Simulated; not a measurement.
# Yb4Mg: what a guessed cell relaxes into, part 4 of 4

The task: take a trial cell of Yb4Mg to zero force and stress.

DFT PBE, scalar-relativistic, plane waves, PAW. Earlier steps stand in the parts before.

**5. Relaxation on the finer mesh**

The end of the coarse run is made exact in the group found at a tolerance of 0.06 Å and reduced to its primitive cell.

The input, input.yaml:

```yaml
crystal:
  lattice:
    - [5.9210172126, 0.0, 0.0]
    - [0.0, 5.9210172126, 0.0]
    - [0.0, 0.0, 5.9210172126]
  atoms:
    - { symbol: Yb, position: [0.0, 0.5, 0.5] }
    - { symbol: Yb, position: [0.5, 0.0, 0.5] }
    - { symbol: Yb, position: [0.5, 0.5, 0.0] }
    - { symbol: Yb, position: [0.0, 0.0, 0.0] }
    - { symbol: Mg, position: [0.5, 0.5, 0.5] }
basis:
  ecutwfc: 420
kpoints:
  mp_grid: { grid: [6, 6, 6] }
hamiltonian:
  xc: pbe
scf:
  occupations: { method: gaussian, width: 0.1 }
output:
  forces: true
  stress: true
  eigenvalues: true
relax:
  adjacent_minimum: "off"
  f_tol: 0.01
  max_steps: 80
  cell: { stress_tol: 0.05 }
```

Started as:

```
$ dft run input.yaml --threads 1 --pin off --max-ram 2560MiB --backend cpu --events-out ev --progress --plain --runs-dir out
```

The log of the run:

```text
Warning: RAYON_NUM_THREADS=1 ignored (pool sized by the plan → 1); use --threads N
Engine: dft, aarch64-unknown-linux-gnu
Pseudopotentials: kind: paw
Pseudopotential: Yb, paw, valence charge 24, recommended cutoff 420 eV (normal), Yb.paw
Pseudopotential: Mg, paw, valence charge 10, recommended cutoff 420 eV (normal), Mg.paw
Functional definition: PBE
  parameter kappa = 0.804
  parameter beta = 0.06672455060314922
  exchange = pbe_x(kappa = kappa, mu = beta*pi^2/3)
  correlation = pbe_c(beta = beta)
Crystal: 5 atoms, lattice volume = 207.582 Å³
Basis set: ecut = 420 eV, 3959 PW (Γ), exchange–correlation on 80×80×80 points (8 copies of the dense FFT grid, shifted against one another)
Bands: 64, of which v1, the nominal top of the filled ones, is band 53 counted from 1 (52 counted from 0)
Symmetry: 48 space group operations
Space group: Pm-3m (ITA 221), of the structure as read, at distance tolerance 5.9e-5 Å
k-points: 20 of 216
Non-local potential: Yb, projectors of the file, l = 0: 3, l = 1: 2, l = 2: 2, l = 3: 3
Non-local potential: Mg, projectors of the file, l = 0: 3, l = 1: 2, l = 2: 1
PAW form: soft (Blöchl's): semilocal exchange-correlation on the pseudo side does not see the compensation charge
PAW one-centre angular grid: Yb, 590 points (default); XC on 64 Gauss nodes
PAW one-centre angular grid: Mg, 110 points (default); XC on 64 Gauss nodes
Initial density: superposition of atomic densities (neutral atoms: chi_scale 0, normalization atom), corrected by the library's trained network
Initial wavefunctions: pseudopotential atomic-orbital guess
Functional: x = pbe(κ = 0.804, μ = 0.2195149727645171), c = pbe(β = 0.06672455060314922)
SCF iter   1: F=—  HF=-57102.021894 eV  |F-HF|=—  |Δ(HF+E_count)|=         —  Δρ=7.50e-3  dr2=1.31e-1  ethr=1.77e-3  ⟨swp⟩=7.8  Hψ=5946  notcnv=0
preconditioner: auto → Kerker (q_TF=auto, 2.439 Å⁻¹)  [metal: Δε(μ)=0.008 eV  Ē_g=8.554 eV  σ=0.100 eV  W_gap=0.04  n_scr=56 (ndim 8)  ℏωp=24.5 eV  f_vac=0.000  D(μ)=9.64/eV (n_scr^D=80)]
SCF iter   2: F=—  HF=-57101.975870 eV  |F-HF|=—  |Δ(HF+E_count)|=   4.60e-2  Δρ=2.56e-3  dr2=2.01e-2  ethr=1.24e-4  ⟨swp⟩=2.2  Hψ=2056  notcnv=0
SCF iter   3: F=—  HF=-57101.962260 eV  |F-HF|=—  |Δ(HF+E_count)|=   1.36e-2  Δρ=7.93e-4  dr2=3.06e-3  ethr=1.90e-5  ⟨swp⟩=1.9  Hψ=1774  notcnv=0
SCF iter   4: F=—  HF=-57101.961359 eV  |F-HF|=—  |Δ(HF+E_count)|=   9.01e-4  Δρ=3.12e-4  dr2=2.33e-4  ethr=2.89e-6  ⟨swp⟩=2.0  Hψ=2191  notcnv=0
SCF iter   5: F=—  HF=-57101.961477 eV  |F-HF|=—  |Δ(HF+E_count)|=   1.19e-4  Δρ=1.01e-4  dr2=2.62e-5  ethr=2.20e-7  ⟨swp⟩=2.4  Hψ=2385  notcnv=0
SCF iter   6: F=—  HF=-57101.961456 eV  |F-HF|=—  |Δ(HF+E_count)|=   2.13e-5  Δρ=4.12e-5  dr2=4.28e-6  ethr=2.47e-8  ⟨swp⟩=2.2  Hψ=2276  notcnv=0
SCF iter   7: F=—  HF=-57101.961456 eV  |F-HF|=—  |Δ(HF+E_count)|=   2.53e-8  Δρ=1.66e-5  dr2=1.06e-6  ethr=4.04e-9  ⟨swp⟩=2.0  Hψ=2272  notcnv=0
SCF iter   8: F=—  HF=-57101.961456 eV  |F-HF|=—  |Δ(HF+E_count)|=   5.13e-8  Δρ=6.66e-6  dr2=1.13e-7  ethr=1.00e-9  ⟨swp⟩=2.0  Hψ=1727  notcnv=0
SCF iter   9: F=-57101.961456 eV  HF=-57101.961456 eV  |F-HF|=5.78e-8  |Δ(HF+E_count)|=   2.01e-8  Δρ=2.57e-6  dr2=2.55e-8  ethr=9.43e-11  ⟨swp⟩=13.7  Hψ=7363  notcnv=0
SCF 1 converged in 9 iterations: F = -57101.961456 eV  dr2 = 2.55e-8
relax step   1: F+E_penalty+E_count = -57101.96145587 eV  Δ(F+E_penalty+E_count) = +0.000e0 eV  max|allowed force component| = 7.699e-29 eV/Å  Δτ_max = 0.0000 Å  P = +0.268 GPa  Ω = 207.582 Å³  (9 SCF iters, dr2 threshold 1.00e-7 eV, accepted)
Crystal: 5 atoms, lattice volume = 209.081 Å³
Basis set: ecut = 420 eV, 4067 PW (Γ), exchange–correlation on 80×80×80 points (8 copies of the dense FFT grid, shifted against one another)
Initial density: handed on by an earlier stage of this run
Initial wavefunctions: those handed on with the density
iter 1 solved again at ethr=4.84e-7 eV; its pass at ethr=3.10e-3 eV (dr2=5.13e-4 eV) is discarded
SCF iter   1: F=—  HF=-57101.963157 eV  |F-HF|=—  |Δ(HF+E_count)|=         —  Δρ=6.80e-4  dr2=8.54e-4  ethr=4.84e-7  ⟨swp⟩=3.0  Hψ=6955  notcnv=0
eigensolver tolerance schedule calibrated: the retry pair's looser diagonalisation under-reported the residual by θ = 0.40 (0.11/decade); ethr = c·dr2/N_el runs at the constant in force after the calibration composes with the one it found (an armed cap, an earlier calibration), c = 9.1e-2
preconditioner: auto → Kerker (q_TF=auto, 2.436 Å⁻¹)  [metal: Δε(μ)=0.002 eV  Ē_g=8.484 eV  σ=0.100 eV  W_gap=0.01  n_scr=56 (ndim 8)  ℏωp=24.4 eV  f_vac=0.000  D(μ)=10.19/eV (n_scr^D=80)]
SCF iter   2: F=—  HF=-57101.963063 eV  |F-HF|=—  |Δ(HF+E_count)|=   9.36e-5  Δρ=2.57e-4  dr2=1.57e-4  ethr=4.84e-7  ⟨swp⟩=2.3  Hψ=1881  notcnv=0
SCF iter   3: F=—  HF=-57101.963013 eV  |F-HF|=—  |Δ(HF+E_count)|=   4.99e-5  Δρ=4.67e-5  dr2=1.63e-5  ethr=1.34e-7  ⟨swp⟩=2.2  Hψ=1963  notcnv=0
SCF iter   4: F=—  HF=-57101.963010 eV  |F-HF|=—  |Δ(HF+E_count)|=   3.37e-6  Δρ=1.25e-5  dr2=1.20e-6  ethr=1.39e-8  ⟨swp⟩=2.0  Hψ=1979  notcnv=0
SCF iter   5: F=—  HF=-57101.963010 eV  |F-HF|=—  |Δ(HF+E_count)|=   1.37e-7  Δρ=1.57e-5  dr2=6.31e-7  ethr=1.02e-9  ⟨swp⟩=2.1  Hψ=2345  notcnv=0
SCF iter   6: F=—  HF=-57101.963010 eV  |F-HF|=—  |Δ(HF+E_count)|=   1.29e-8  Δρ=3.95e-6  dr2=5.90e-8  ethr=1.53e-10  ⟨swp⟩=5.7  Hψ=7120  notcnv=0
SCF iter   7: F=-57101.963010 eV  HF=-57101.963010 eV  |F-HF|=2.62e-9  |Δ(HF+E_count)|=   2.64e-8  Δρ=1.43e-6  dr2=9.82e-9  ethr=5.04e-11  ⟨swp⟩=5.5  Hψ=5196  notcnv=0
SCF 2 converged in 7 iterations: F = -57101.963010 eV  dr2 = 9.82e-9
relax step   2: F+E_penalty+E_count = -57101.96300975 eV  Δ(F+E_penalty+E_count) = -1.554e-3 eV  max|allowed force component| = 2.177e-29 eV/Å  Δτ_max = 0.0000 Å  P = +0.151 GPa  Ω = 209.081 Å³  energy of the carried Pulay correction = -4.037e-4 eV  (7 SCF iters, dr2 threshold 1.79e-7 eV, accepted)
Crystal: 5 atoms, lattice volume = 211.070 Å³
iter 1 solved again at ethr=7.89e-7 eV; its pass at ethr=3.10e-3 eV (dr2=8.36e-4 eV) is discarded
SCF iter   1: F=—  HF=-57101.963666 eV  |F-HF|=—  |Δ(HF+E_count)|=         —  Δρ=8.56e-4  dr2=1.37e-3  ethr=7.89e-7  ⟨swp⟩=3.0  Hψ=7016  notcnv=0
eigensolver tolerance schedule calibrated: the retry pair's looser diagonalisation under-reported the residual by θ = 0.39 (0.11/decade); ethr = c·dr2/N_el runs at the constant in force after the calibration composes with the one it found (an armed cap, an earlier calibration), c = 8.4e-2
preconditioner: auto → Kerker (q_TF=auto, 2.432 Å⁻¹)  [metal: Δε(μ)=0.007 eV  Ē_g=2.168 eV  σ=0.100 eV  W_gap=0.04  n_scr=56 (ndim 8)  ℏωp=20.8 eV  f_vac=0.000  D(μ)=10.18/eV (n_scr^D=80)]
SCF iter   2: F=—  HF=-57101.963508 eV  |F-HF|=—  |Δ(HF+E_count)|=   1.58e-4  Δρ=3.28e-4  dr2=2.61e-4  ethr=7.89e-7  ⟨swp⟩=2.4  Hψ=1888  notcnv=0
SCF iter   3: F=—  HF=-57101.963493 eV  |F-HF|=—  |Δ(HF+E_count)|=   1.52e-5  Δρ=5.50e-5  dr2=2.61e-5  ethr=2.08e-7  ⟨swp⟩=2.5  Hψ=2095  notcnv=0
SCF iter   4: F=—  HF=-57101.963435 eV  |F-HF|=—  |Δ(HF+E_count)|=   5.73e-5  Δρ=2.07e-5  dr2=2.79e-6  ethr=2.08e-8  ⟨swp⟩=2.0  Hψ=1989  notcnv=0
SCF iter   5: F=—  HF=-57101.963436 eV  |F-HF|=—  |Δ(HF+E_count)|=   8.60e-8  Δρ=2.51e-5  dr2=1.38e-6  ethr=2.22e-9  ⟨swp⟩=2.1  Hψ=2343  notcnv=0
SCF iter   6: F=—  HF=-57101.963435 eV  |F-HF|=—  |Δ(HF+E_count)|=   4.47e-8  Δρ=7.11e-6  dr2=1.40e-7  ethr=1.09e-9  ⟨swp⟩=2.7  Hψ=2166  notcnv=0
SCF iter   7: F=-57101.963435 eV  HF=-57101.963435 eV  |F-HF|=7.00e-9  |Δ(HF+E_count)|=   5.48e-8  Δρ=2.17e-6  dr2=2.10e-8  ethr=4.56e-11  ⟨swp⟩=8.2  Hψ=7202  notcnv=0
SCF 3 converged in 7 iterations: F = -57101.963435 eV  dr2 = 2.10e-8
relax step   3: F+E_penalty+E_count = -57101.96343543 eV  Δ(F+E_penalty+E_count) = -4.257e-4 eV  max|allowed force component| = 2.361e-29 eV/Å  Δτ_max = 0.0000 Å  P = +0.003 GPa  Ω = 211.070 Å³  energy of the carried Pulay correction = -9.321e-4 eV  (7 SCF iters, dr2 threshold 5.74e-8 eV, accepted)
Initial wavefunctions: pseudopotential atomic-orbital guess (no wavefunctions were taken with the density)
iter 1 solved again at ethr=4.04e-7 eV; its pass at ethr=3.10e-3 eV (dr2=4.28e-4 eV) is discarded
SCF iter   1: F=—  HF=-57101.964491 eV  |F-HF|=—  |Δ(HF+E_count)|=         —  Δρ=2.61e-5  dr2=2.22e-7  ethr=4.04e-7  ⟨swp⟩=4.0  Hψ=9882  notcnv=0
eigensolver tolerance schedule: the retry pair's looser diagonalisation over-reported the residual by 1926.57 of it (diagonalisation noise at 0.34 of the residual, at the tolerance the schedule requests for it); recorded, not acted on — ethr = c·dr2/N_el stays at c = 1.0e-1
preconditioner: auto → Kerker (q_TF=auto, 2.432 Å⁻¹)  [metal: Δε(μ)=0.001 eV  Ē_g=2.163 eV  σ=0.100 eV  W_gap=0.00  n_scr=56 (ndim 8)  ℏωp=20.8 eV  f_vac=0.000  D(μ)=10.25/eV (n_scr^D=80)]
SCF iter   2: F=—  HF=-57101.964444 eV  |F-HF|=—  |Δ(HF+E_count)|=   4.69e-5  Δρ=1.85e-5  dr2=4.39e-7  ethr=2.10e-10  ⟨swp⟩=3.9  Hψ=3812  notcnv=0
SCF iter   3: F=—  HF=-57101.964445 eV  |F-HF|=—  |Δ(HF+E_count)|=   9.18e-7  Δρ=4.45e-6  dr2=6.57e-8  ethr=2.10e-10  ⟨swp⟩=2.0  Hψ=2189  notcnv=0
SCF iter   4: F=—  HF=-57101.964445 eV  |F-HF|=—  |Δ(HF+E_count)|=   2.31e-8  Δρ=2.01e-6  dr2=1.37e-8  ethr=6.20e-11  ⟨swp⟩=2.1  Hψ=1845  notcnv=0
SCF iter   5: F=—  HF=-57101.964445 eV  |F-HF|=—  |Δ(HF+E_count)|=   1.58e-9  Δρ=3.49e-7  dr2=6.47e-10  ethr=1.30e-11  ⟨swp⟩=2.1  Hψ=2298  notcnv=0
SCF iter   6: F=—  HF=-57101.964445 eV  |F-HF|=—  |Δ(HF+E_count)|=  2.04e-10  Δρ=1.88e-7  dr2=1.91e-10  ethr=1.00e-12  ⟨swp⟩=2.0  Hψ=2337  notcnv=0
SCF iter   7: F=-57101.964445 eV  HF=-57101.964445 eV  |F-HF|=2.91e-11  |Δ(HF+E_count)|=  2.18e-11  Δρ=3.96e-8  dr2=6.61e-12  ethr=1.00e-12  ⟨swp⟩=6.3  Hψ=6734  notcnv=0
SCF 4 converged in 7 iterations: F = -57101.964445 eV  dr2 = 6.61e-12
relax step   4: F+E_penalty+E_count = -57101.96444493 eV  Δ(F+E_penalty+E_count) = -1.010e-3 eV  max|allowed force component| = 4.289e-29 eV/Å  Δτ_max = 0.0000 Å  P = +0.008 GPa  Ω = 211.070 Å³  stress off target by 7.66e-3 GPa  SCF on the basis re-selected at this cell (its energy is not comparable with the rows above)  (7 SCF iters)
basis re-selected at this cell: Δ(F+E_penalty+E_count) = -1.010e-3 eV, ΔP = +0.004 GPa vs the last step (what re-selecting the basis moved, of the pressure what is left beyond the Pulay correction that the steps carried, after the strain that the cell walked since its last selection, with what the two solves' SCF thresholds leave and, on support functions, any second-order correction that the steps lacked; it is no measure of the basis error at this ecutwfc). This SCF's stress stands 7.66e-3 GPa from its target on what of the cell is left free (relax.cell.stress_tol is 5.00e-2 GPa) and its largest allowed force component is 4.29e-29 eV/Å (relax.f_tol is 1.00e-2 eV/Å): within both
SCF converged after 7 iterations
Free energy (F): -57101.964445 eV
Harris-Foulkes:  -57101.964445 eV  (|F-HF|=2.91e-11)
Internal energy: -57101.913220 eV  (E = F + TS)
E sigma→0 (E₀):  -57101.938833 eV
Entropy (-TS):   -0.051225 eV (-10.245 meV/atom)
Fermi energy:    7.416456 eV
--- Per-component energies (eV) ---
  E_band       = -652.599900
  E_kinetic    = 1473.660839
  E_local      = -29483.742781  (includes V_loc(G=0)·N_el)
  E_nonlocal   = 2326.695823
  E_hartree    = 12726.534214
  E_xc         = -671.701119
  E_vxc        = -836.813534  (∫ρ·V_xc dr)
  E_paw        = -29723.894076  (= ΣΔE_a)
  E_vpaw       = 414.531307  (= ΣTr[D̂ρ^β])
  E_aug_tail   = 0.000012  (compensation charges beyond the density's cutoff)
  E_ewald      = -13749.466133
  E_smearing   = -0.051225  (= −TS)
  E_closure    = -0.000000  (closes the sum)
  Σ components = -57101.964445   (vs F -57101.964445, Δ=0.00e0)
--- Forces (eV/Å), atoms counted from 1 ---
  atom   1  Yb     0.00000000    -0.00000000    -0.00000000
  atom   2  Yb     0.00000000     0.00000000    -0.00000000
  atom   3  Yb    -0.00000000     0.00000000     0.00000000
  atom   4  Yb    -0.00000000    -0.00000000     0.00000000
  atom   5  Mg    -0.00000000    -0.00000000    -0.00000000
  max |Σ_I F_I| component: 4.75e-29 eV/Å
--- Stress (GPa, compression-positive) ---
        0.007664       0.000000       0.000000
        0.000000       0.007664       0.000000
        0.000000       0.000000       0.007664
  P = ⅓ Tr σ = 0.0077 GPa (0.077 kbar)
--- Band table (eV; the first three rows and the last of 20) ---
  k-point 0: bands = ["-68.1843", "-44.4621", "-44.3267", "-44.3243", "-44.3243", "-34.9429", "-34.9429", "-34.9429", "-16.8986", "-16.8986", "-16.8986", "-16.7896", "-16.7896", "-16.7896", "-16.7129", "-16.7129", "-16.7129", "-16.7046", "-16.7046", "-16.7046", "2.3688", "5.4081", "6.7739", "6.7739", "6.9346", "6.9346", "6.9346", "7.0149", "7.0149", "7.0149", "7.0213", "7.0382", "7.0382", "7.0382", "7.0612", "7.0612", "7.0612", "7.0878", "7.0878", "7.0915", "7.0915", "7.0915", "7.0961", "7.0961", "7.0961", "7.0971", "7.0971", "7.0971", "7.1010", "7.1309", "7.1309", "7.1309", "7.6738", "7.6738", "7.6738", "7.7713", "7.7713", "7.7713", "9.8362", "9.8362", "9.8362", "10.6058", "10.6058", "11.4204"]
  k-point 1: bands = ["-68.1843", "-44.4621", "-44.3266", "-44.3244", "-44.3243", "-34.9429", "-34.9429", "-34.9428", "-16.8978", "-16.8978", "-16.8974", "-16.7885", "-16.7885", "-16.7880", "-16.7135", "-16.7135", "-16.7131", "-16.7085", "-16.7059", "-16.7059", "2.5075", "5.3298", "6.3586", "6.8944", "6.9395", "6.9395", "6.9809", "7.0160", "7.0160", "7.0229", "7.0290", "7.0360", "7.0360", "7.0431", "7.0619", "7.0619", "7.0680", "7.0778", "7.0878", "7.0924", "7.0924", "7.0944", "7.0948", "7.0948", "7.0960", "7.0973", "7.0973", "7.0988", "7.1030", "7.1284", "7.1284", "7.1386", "7.5718", "7.5718", "7.8491", "7.8491", "7.8684", "8.0148", "9.6371", "9.8943", "9.8943", "9.9724", "10.4285", "10.9974"]
  k-point 2: bands = ["-68.1843", "-44.4621", "-44.3262", "-44.3248", "-44.3243", "-34.9429", "-34.9429", "-34.9427", "-16.8964", "-16.8964", "-16.8952", "-16.7863", "-16.7863", "-16.7839", "-16.7173", "-16.7145", "-16.7145", "-16.7133", "-16.7087", "-16.7087", "2.8878", "4.7484", "6.4083", "6.9522", "6.9522", "6.9642", "7.0157", "7.0182", "7.0182", "7.0283", "7.0284", "7.0284", "7.0447", "7.0451", "7.0565", "7.0631", "7.0631", "7.0871", "7.0877", "7.0893", "7.0893", "7.0907", "7.0947", "7.0947", "7.0977", "7.1021", "7.1021", "7.1070", "7.1124", "7.1213", "7.1213", "7.3888", "7.4608", "7.4608", "7.9117", "7.9117", "8.1283", "8.2728", "9.1924", "9.1947", "9.5660", "10.0654", "10.0654", "10.4052"]
  k-point 19: bands = ["-68.1843", "-44.4621", "-44.3251", "-44.3251", "-44.3251", "-34.9426", "-34.9426", "-34.9426", "-16.9010", "-16.9010", "-16.9010", "-16.8386", "-16.7523", "-16.7523", "-16.7354", "-16.7354", "-16.7354", "-16.6926", "-16.6926", "-16.6926", "5.0413", "5.2568", "5.2568", "5.2568", "5.9529", "6.9824", "6.9824", "6.9824", "7.0046", "7.0166", "7.0166", "7.0166", "7.0295", "7.0295", "7.0544", "7.0544", "7.0567", "7.0567", "7.0567", "7.0644", "7.0644", "7.0644", "7.0873", "7.0873", "7.0873", "7.1026", "7.1090", "7.1263", "7.1263", "7.1263", "7.1359", "7.1359", "7.1359", "7.3164", "7.3164", "7.3164", "9.0176", "9.0176", "9.0176", "9.8471", "9.8471", "9.8471", "9.8856", "9.8856"]
--- Relaxed structure (3 steps of the walk, 3 accepted, 1 SCFs on fresh bases) ---
  F+E_penalty+E_count = -57101.96444493 eV   max|allowed force component| = 4.289e-29 eV/Å   (the final SCF, on the basis selected at the relaxed cell)
  cell:  # Å, volume = 211.0699 Å³
    - [5.953999574118331, 3.932106969790606e-34, 4.012354050806741e-34]
    - [3.932106969790606e-34, 5.953999574118331, -1.6049416203226965e-35]
    - [-1.4444474582904269e-34, -1.6049416203226965e-35, 5.953999574118331]
  atoms:
    - { symbol: Yb, position: [7.962341336473182e-37, 0.5, 0.5] }
    - { symbol: Yb, position: [0.5, -2.244702608813953e-37, 0.5] }
    - { symbol: Yb, position: [0.5, 0.5, 2.0541146518010665e-37] }
    - { symbol: Yb, position: [-3.0494073170951806e-37, -1.1858806256398089e-37, -5.929403121000478e-38] }
    - { symbol: Mg, position: [0.5, 0.5, 0.5] }
```

It took 77 s on 1 thread of Arm Neoverse V2, shared host; peak memory 0.54 GiB.

Step by step:

| step | energy from step 1 (eV/cell) | largest force component (eV/Å) | pressure (GPa) | volume (Å³) |
| --- | --- | --- | --- | --- |
| 1 | 0.0000 | 0.0000 | 0.27 | 207.58 |
| 2 | -0.0016 | 0.0000 | 0.15 | 209.08 |
| 3 | -0.0020 | 0.0000 | 0.00 | 211.07 |
| 4 | -0.0030 | 0.0000 | 0.01 | 211.07 |

Step 1 is the start. Step 4 repeats the geometry before it on a plane-wave basis chosen anew for that cell, so its energy need not be comparable with the rows above.

|  | before | after | change |
| --- | --- | --- | --- |
| a (Å) | 5.921 | 5.954 | +0.6 % |
| b (Å) | 5.921 | 5.954 | +0.6 % |
| c (Å) | 5.921 | 5.954 | +0.6 % |
| volume (Å³/atom) | 41.52 | 42.21 | +1.7 % |
| shortest distance (Å) | 2.961 | 2.977 | +0.6 % |
| space group (0.01 Å) | Pm-3m | Pm-3m | same |

Forces and stress were held to the start's 48 operations: a distortion of lower symmetry was not tested.

**6. The same system, input altered**

The input, input.yaml:

```yaml
crystal:
  lattice:
    - [5.9539995741, 0.0, 0.0]
    - [0.0, 5.9539995741, 0.0]
    - [0.0, 0.0, 5.9539995741]
  atoms:
    - { symbol: Yb, position: [0.0, 0.5, 0.5] }
    - { symbol: Yb, position: [0.5, 0.0, 0.5] }
    - { symbol: Yb, position: [0.5, 0.5, 0.0] }
    - { symbol: Yb, position: [0.0, 0.0, 0.0] }
    - { symbol: Mg, position: [0.5, 0.5, 0.5] }
basis:
  ecutwfc: 420
kpoints:
  mp_grid: { grid: [1, 1, 1] }
hamiltonian:
  xc: pbe
scf:
  occupations: { method: gaussian, width: 0.1 }
  max_iter: 80
output:
  forces: true
  eigenvalues: true
  stress: true
```

Started as:

```
$ dft run input.yaml --threads 1 --pin off --max-ram 2560MiB --backend cpu --events-out ev --progress --plain --runs-dir out
```

The log of the run, shortened:

```text
Warning: RAYON_NUM_THREADS=1 ignored (pool sized by the plan → 1); use --threads N
[...]
[... 4 set-up lines as earlier in the session ...]
[...]
Crystal: 5 atoms, lattice volume = 211.070 Å³
[...]
  atom   1  Yb    -0.00000000    -0.00000000     0.00000000
  atom   2  Yb    -0.00000000     0.00000000     0.00000000
  atom   3  Yb    -0.00000000    -0.00000000     0.00000000
  atom   4  Yb    -0.00000000    -0.00000000     0.00000000
  atom   5  Mg    -0.00000000    -0.00000000    -0.00000000
[...]
--- Stress (GPa, compression-positive) ---
       -0.688466       0.000000       0.000000
        0.000000      -0.688466       0.000000
        0.000000       0.000000      -0.688466
  P = ⅓ Tr σ = -0.6885 GPa (-6.885 kbar)
--- Band table (eV) ---
[...]
```

It took 1.6 s on 1 thread of Arm Neoverse V2, shared host; peak memory 0.33 GiB.

**7. Checking the result**

The run converged and reported no error. That alone doesn't make the input a sound one.

The suspect setting: kpoints.mp_grid.grid is [1, 1, 1]. The zone is sampled at a single point, which suits only large cells or molecules.

To undo it: set kpoints.mp_grid.grid to [6, 6, 6].

| run | ending | energy change | pressure (GPa) | gap (eV) | force (eV/Å) | cycles | time |
| --- | --- | --- | --- | --- | --- | --- | --- |
| step 5 | converged | 0 | 0.0 | 0.00 | 0.00 | - | 77 s |
| altered | converged | +542.3 meV/atom | -0.7 | 0.00 | 0.00 | 11 | 1.6 s |

Changing the k-point mesh moves the energy by +542.3 meV/atom, and the pressure goes from 0.0 to -0.7 GPa. The energy is not variational in the mesh, so the sign tells nothing.

**8. Outcome**

This closing draws on all 4 parts. Changes of volume or cell count from the first structure of part 1.

| quantity | value |
| --- | --- |
| symmetry at the end (tolerance 0.05 Å) | space group Pm-3m (No. 221) |
| conventional cell | a = 5.954 Å, b = 5.954 Å, c = 5.954 Å, α = 90.00°, β = 90.00°, γ = 90.00° |
| volume | 42.21 Å³/atom |
| energy over the elements | +0.39 eV/atom |
| gap on the mesh | none (metal) |

What this shows: The space group Pm-3m (No. 221) is kept, and the volume per atom grows by 80.0 % from the first guess. The formation energy is positive, so the separate elements lie lower. No finished test with a distortion of lower symmetry is shown, so the end may be a saddle point. Spin-orbit coupling is left out for Yb. Where the f shell of Ce or Yb is open, it has no Hubbard U here, which places its levels poorly. Other magnetic orders were not searched.
